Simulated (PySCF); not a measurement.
# C₈H₉F: a tour of settings, part 2 of 2

PySCF 2.14.0. Atoms count from 0.

## 6. Indirect couplings: CAM-B3LYP/6-31G*

Job settings and geometry (Å):

```
{"job": {"kind": "j", "xc": "CAM-B3LYP", "basis": "6-31G*", "grid": 4}, "charge": 0, "multiplicity": 1}
C      3.363415     0.074978     1.119869
C      2.442118    -0.111088     0.378384
C      1.302160    -0.323331    -0.477780
C      0.133706    -1.113212     0.163720
C     -0.780329     0.065725    -0.121164
C     -1.951176     0.519119     0.699806
C     -2.157343    -0.005831    -0.687962
F     -2.739820    -1.233351    -0.830696
C      0.369157     0.901267    -0.656306
H      4.182473     0.230801     1.756265
H      1.632037    -0.747961    -1.428080
H     -0.136269    -2.037382    -0.344174
H      0.275343    -1.314525     1.224722
H     -2.099466     1.574470     0.870477
H     -2.261728    -0.115341     1.516108
H     -2.470125     0.648998    -1.492682
H      0.254882     1.247704    -1.682308
H      0.632206     1.745279    -0.019857
```

Method: CAM-B3LYP/6-31G* indirect spin-spin coupling, non-relativistic, gas phase.

The program printed:

```text
coarse grid: 15360 points
cycle   1  E = -409.7329478654  dE =  1.801e+00  |g| = 5.819e-01  |ddm| = 4.253e+00
cycle   2  E = -409.7446143778  dE = -1.167e-02  |g| = 6.096e-01  |ddm| = 1.058e+00
cycle   3  E = -409.8048925771  dE = -6.028e-02  |g| = 7.275e-02  |ddm| = 4.961e-01
cycle   4  E = -409.8058220045  dE = -9.294e-04  |g| = 2.907e-02  |ddm| = 9.289e-02
cycle   5  E = -409.8060053744  dE = -1.834e-04  |g| = 1.131e-02  |ddm| = 3.687e-02
cycle   6  E = -409.8060337778  dE = -2.840e-05  |g| = 3.335e-03  |ddm| = 1.302e-02
cycle   7  E = -409.8060363919  dE = -2.614e-06  |g| = 8.355e-04  |ddm| = 3.515e-03
final grid: 399072 points
cycle   8  E = -409.7493537417  dE = -2.507e-05  |g| = 5.348e-03  |ddm| = 3.164e-02
cycle   9  E = -409.7493531135  dE =  6.282e-07  |g| = 6.084e-03  |ddm| = 1.107e-02
cycle  10  E = -409.7493602228  dE = -7.109e-06  |g| = 5.147e-04  |ddm| = 5.397e-03
cycle  11  E = -409.7493602747  dE = -5.190e-08  |g| = 1.405e-04  |ddm| = 5.434e-04
cycle  12  E = -409.7493602782  dE = -3.471e-09  |g| = 6.394e-05  |ddm| = 2.084e-04
cycle  13  E = -409.7493602791  dE = -9.442e-10  |g| = 2.042e-05  |ddm| = 7.518e-05
converged SCF energy = -409.7493602791

Indirect spin-spin couplings (Hz)
  i      j    bonds     total        FC       PSO       DSO        SD
  0 C    9 H    1    225.425   226.513    -1.666     0.578         -
  0 C   10 H    3      6.460     6.313     0.573    -0.426         -
  0 C   11 H    4      0.176     0.209     0.262    -0.294         -
  0 C   16 H    4      0.154     0.187     0.269    -0.302         -
  1 C    7 F    5     -0.154    -0.188     0.148    -0.155     0.041
  1 C    9 H    2     34.637    31.564     4.261    -1.187         -
  1 C   10 H    2    -10.418   -10.237    -0.164    -0.017         -
  1 C   11 H    3      3.116     3.203     0.129    -0.215         -
  1 C   12 H    3      6.873     6.709    -0.114     0.278         -
  1 C   16 H    3      3.056     3.146     0.133    -0.224         -
  1 C   17 H    3      6.903     6.741    -0.110     0.273         -
  2 C    7 F    4      0.638     0.747     0.085    -0.138    -0.056
  2 C    9 H    3      3.927     4.122     0.244    -0.439         -
  2 C   10 H    1    160.387   158.784     0.443     1.161         -
  2 C   11 H    2     -2.874    -3.075     0.250    -0.050         -
  2 C   12 H    2     -3.216    -3.462     0.286    -0.040         -
  2 C   13 H    4     -0.336    -0.268     0.172    -0.241         -
  2 C   14 H    4     -0.383    -0.322     0.172    -0.233         -
  2 C   16 H    2     -2.984    -3.186     0.263    -0.062         -
  2 C   17 H    2     -3.342    -3.586     0.290    -0.046         -
  3 C    7 F    3      3.915     4.712    -0.945     0.093     0.055
  3 C    9 H    4     -2.548    -2.471     0.154    -0.231         -
  3 C   10 H    2     -4.129    -4.344     0.279    -0.064         -
  3 C   11 H    1    152.895   151.500     0.358     1.037         -
  3 C   12 H    1    157.361   155.961     0.356     1.044         -
  3 C   13 H    3      3.587     3.718     0.221    -0.352         -
  3 C   14 H    3      6.450     6.390    -0.038     0.099         -
  3 C   15 H    3      0.487     0.598     0.245    -0.356         -
  3 C   16 H    3      4.024     4.176     0.198    -0.350         -
  3 C   17 H    3      1.627     1.762     0.134    -0.269         -
  4 C    7 F    2     12.939    13.528     0.130     0.023    -0.742
  4 C   10 H    3      2.637     2.710     0.069    -0.141         -
  4 C   11 H    2     -4.915    -5.139     0.171     0.052         -
  4 C   12 H    2     -4.937    -5.132     0.122     0.072         -
  4 C   13 H    2     -2.576    -2.664     0.204    -0.116         -
  4 C   14 H    2     -2.651    -2.719     0.140    -0.072         -
  4 C   15 H    2      1.307     1.441    -0.024    -0.110         -
  4 C   16 H    2     -4.175    -4.369     0.169     0.025         -
  4 C   17 H    2     -5.070    -5.291     0.158     0.063         -
  5 C    7 F    2     12.704    13.316     0.237    -0.110    -0.739
  5 C   10 H    4     -0.340    -0.206     0.226    -0.360         -
  5 C   11 H    3      2.347     2.441     0.149    -0.243         -
  5 C   12 H    3      5.126     5.105    -0.056     0.077         -
  5 C   13 H    1    166.423   164.837     0.613     0.973         -
  5 C   14 H    1    171.474   169.932     0.532     1.010         -
  5 C   15 H    2      0.289     0.428     0.130    -0.270         -
  5 C   16 H    3      2.544     2.630     0.156    -0.242         -
  5 C   17 H    3      5.385     5.346    -0.028     0.067         -
  6 C    7 F    1   -208.348  -245.634    22.584     1.006    13.695
  6 C   11 H    3      5.157     5.128    -0.063     0.092         -
  6 C   12 H    3      3.276     3.427     0.091    -0.241         -
  6 C   13 H    2     -1.058    -1.071     0.144    -0.131         -
  6 C   14 H    2     -3.322    -3.265     0.080    -0.137         -
  6 C   15 H    1    195.419   194.697    -0.614     1.337         -
  6 C   16 H    3      6.009     5.919    -0.087     0.177         -
  6 C   17 H    3      4.844     4.902     0.141    -0.198         -
  7 F    8 C    3      0.871     0.425     0.021    -0.232     0.657
  7 F    9 H    7     -0.387    -0.106     0.307    -0.597     0.008
  7 F   10 H    5     -0.314    -0.069     0.173    -0.369    -0.049
  7 F   11 H    4      1.163     0.756    -0.602     1.067    -0.058
  7 F   12 H    4     -0.483    -0.336     0.505    -0.487    -0.165
  7 F   13 H    3      5.744     7.057     0.580    -1.808    -0.085
  7 F   14 H    3     15.874    15.411     1.178     0.106    -0.822
  7 F   15 H    2     57.624    53.361     7.829    -1.021    -2.545
  7 F   16 H    4      1.034     1.339     0.335    -0.650     0.011
  7 F   17 H    4      3.636     4.613     0.327    -1.319     0.016
  8 C    9 H    4     -2.535    -2.456     0.157    -0.235         -
  8 C   10 H    2     -4.189    -4.396     0.280    -0.072         -
  8 C   11 H    3      4.051     4.202     0.194    -0.345         -
  8 C   12 H    3      1.676     1.806     0.141    -0.272         -
  8 C   13 H    3      5.920     5.876    -0.013     0.057         -
  8 C   14 H    3      3.459     3.579     0.229    -0.350         -
  8 C   15 H    3      3.489     3.447    -0.040     0.082         -
  8 C   16 H    1    151.249   149.805     0.444     1.000         -
  8 C   17 H    1    156.000   154.588     0.391     1.021         -
  9 H   10 H    4     -4.207    -3.533     0.837    -1.511         -
  9 H   11 H    5     -0.438     0.034     0.579    -1.051         -
  9 H   13 H    7     -0.248    -0.027     0.250    -0.471         -
  9 H   14 H    7     -0.243    -0.027     0.242    -0.458         -
  9 H   15 H    7     -0.303    -0.014     0.434    -0.723         -
  9 H   16 H    5     -0.438     0.041     0.595    -1.075         -
 10 H   11 H    3      9.765     9.676    -0.400     0.489         -
 10 H   12 H    3      5.474     6.308     1.293    -2.127         -
 10 H   13 H    5     -0.418     0.036     0.882    -1.337         -
 10 H   14 H    5     -0.393     0.054     0.884    -1.331         -
 10 H   15 H    5     -0.256    -0.069     0.311    -0.498         -
 10 H   16 H    3      9.508     9.433    -0.369     0.444         -
 10 H   17 H    3      5.386     6.224     1.306    -2.145         -
 11 H   12 H    2    -14.429   -13.607     1.046    -1.867         -
 11 H   13 H    4     -0.357     0.308     1.131    -1.795         -
 11 H   14 H    4     -0.851    -0.660     0.149    -0.340         -
 11 H   15 H    4     -0.657    -0.169     0.665    -1.153         -
 11 H   16 H    4      0.421     0.913     0.649    -1.141         -
 11 H   17 H    4     -1.962    -1.127     1.339    -2.173         -
 12 H   13 H    4     -0.617    -0.216     0.527    -0.928         -
 12 H   14 H    4     -0.156    -0.507    -0.812     1.163         -
 12 H   15 H    4      0.196     0.878     1.154    -1.836         -
 12 H   16 H    4     -1.960    -1.119     1.351    -2.191         -
 12 H   17 H    4     -0.288     0.053     0.331    -0.672         -
 13 H   14 H    2    -10.207    -9.053     1.508    -2.662         -
 13 H   15 H    3      6.193     6.381    -0.020    -0.169         -
 13 H   16 H    4     -0.805    -0.581     0.204    -0.429         -
 14 H   15 H    3      1.257     2.350     1.509    -2.602         -
 14 H   16 H    4     -0.653    -0.002     1.118    -1.769         -
 14 H   17 H    4     -0.831    -0.436     0.533    -0.928         -
 15 H   16 H    4      0.264    -0.146    -0.864     1.274         -
 15 H   17 H    4     -0.740    -0.478     0.340    -0.602         -
 16 H   17 H    2    -14.050   -13.198     1.124    -1.976         -
```

Run time: 49 s. Hardware: 1 thread of Arm Neoverse V1, shared host; peak memory 0.93 GiB.

The basis is not made for couplings: without tight functions at the nuclei these values are rough.

Couplings of 1 Hz or more, nine at most for each number of bonds (isotopes 13C, 19F, 1H):

```
   pair  bonds  J (Hz)  Fermi contact (Hz)  dihedral (°)
  C0–H9      1   225.4               226.5             –
  C6–F7      1  -208.3              -245.6             –
 C6–H15      1   195.4               194.7             –
 C5–H14      1   171.5               169.9             –
 C5–H13      1   166.4               164.8             –
 C2–H10      1   160.4               158.8             –
 C3–H12      1   157.4               156.0             –
 C8–H17      1   156.0               154.6             –
 C3–H11      1   152.9               151.5             –
 F7–H15      2    57.6                53.4             –
  C1–H9      2    34.6                31.6             –
H11–H12      2   -14.4               -13.6             –
H16–H17      2   -14.1               -13.2             –
  C4–F7      2    12.9                13.5             –
  C5–F7      2    12.7                13.3             –
 C1–H10      2   -10.4               -10.2             –
H13–H14      2   -10.2                -9.1             –
 C4–H17      2    -5.1                -5.3             –
 F7–H14      3    15.9                15.4             1
H10–H11      3     9.8                 9.7             6
H10–H16      3     9.5                 9.4            -7
 C1–H17      3     6.9                 6.7            -6
 C1–H12      3     6.9                 6.7             7
 C0–H10      3     6.5                 6.3             –
 C3–H14      3     6.5                 6.4            -8
H13–H15      3     6.2                 6.4            -1
 C6–H16      3     6.0                 5.9           -18
 H9–H10      4    -4.2                -3.5             –
 F7–H17      4     3.6                 4.6             –
  C3–H9      4    -2.5                -2.5             –
  C8–H9      4    -2.5                -2.5             –
H11–H17      4    -2.0                -1.1             –
H12–H16      4    -2.0                -1.1             –
 F7–H11      4     1.2                 0.8             –
 F7–H16      4     1.0                 1.3             –
```

The spin-dipole term was solved for some atoms only; pairs without it lack that part.

The response was solved for the nuclei of F, H alone, so couplings that need other nuclei can be missing.

Shifts (PW91/3-21G, unscaled) and these couplings together give the proton spectrum at 300 MHz below.

¹H NMR δ 4.28 (ddd, J = 57.6, 6.2, 1.3 Hz, 1H), 3.10 (m, 1H), 2.87 (m, 1H), 2.45 (m, 1H), 2.43 (m, 1H), 2.34 (m, 1H), 1.92 (d, J = 4.2 Hz, 1H), 1.09 (ddd, J = 10.2, 6.2, 5.7 Hz, 1H), 0.94 (ddd, J = 15.9, 10.2, 1.3 Hz, 1H).

## 7. Comparing the runs: NMR shifts

Isotropic shieldings (ppm) of some atoms, chosen among heavy atoms and hydrogens apart, with basis size and wall time:

```
                        run     C1     C6     C5     C4     H9    H14     F7  functions  time
                 PW91/3-21G  126.9  132.0  183.6  183.6  31.23  32.20  414.0         99  23 s
               PBE0/cc-pVDZ  112.4  122.4  178.5  176.2  30.19  31.15  415.3        171  31 s
B3LYP/pcseg-1 in chloroform  102.2  109.9  170.0  167.6  29.99  31.12  415.0        171  26 s
                 HSE06/MINI  163.9  171.4  209.1  215.9  27.45  29.40  458.5         54  13 s
```

## 8. Outcome

The summary covers parts 1 to 2.

| quantity | value |
| --- | --- |
| ¹³C shifts against TMS (PW91/3-21G) | 78.2, 73.1, 64.5, 34.6, 31.3, 21.5, 21.5, 21.1 ppm |
| ¹H shifts against TMS (PW91/3-21G) | 4.28, 3.10, 2.87, 2.45, 2.43, 2.34, 1.92, 1.09, 0.94 ppm |
| ¹⁹F shifts against CFCl3 (PW91/3-21G) | -258.2 ppm |
| surface potential, least and greatest | -0.93 V and 1.27 V |
| largest coupling of the table (CAM-B3LYP/6-31G*) | ¹J(C,H) C0–H9, 225.4 Hz |
| range of the shielding of C1 | 102.2 to 163.9 ppm |
| property runs in this session | 5, of which 0 failed and 1 gave unsound results |

**Reading.** Single values in the summary come from the first run of each kind that ended normally (PW91/3-21G; CAM-B3LYP/6-31G*), which need not be the best level. At PW91/3-21G: The widest tensor belongs to C1: span 250 ppm, with a paramagnetic part of -132 ppm. Of the pairs tabulated at CAM-B3LYP/6-31G*, C0–H9 couples most strongly (225.4 Hz; Fermi contact 226.5 Hz). Couplings across rotatable bonds belong to this one conformer; where others are populated, the observed values are averages. In ppm, C1 moves most: its shielding spreads over 61.6 ppm, from 102.2 (B3LYP/pcseg-1 in chloroform) to 163.9 (HSE06/MINI). A minimal basis is unusable for shieldings, so that end is no result. Couplings from bases without tight functions are rough.
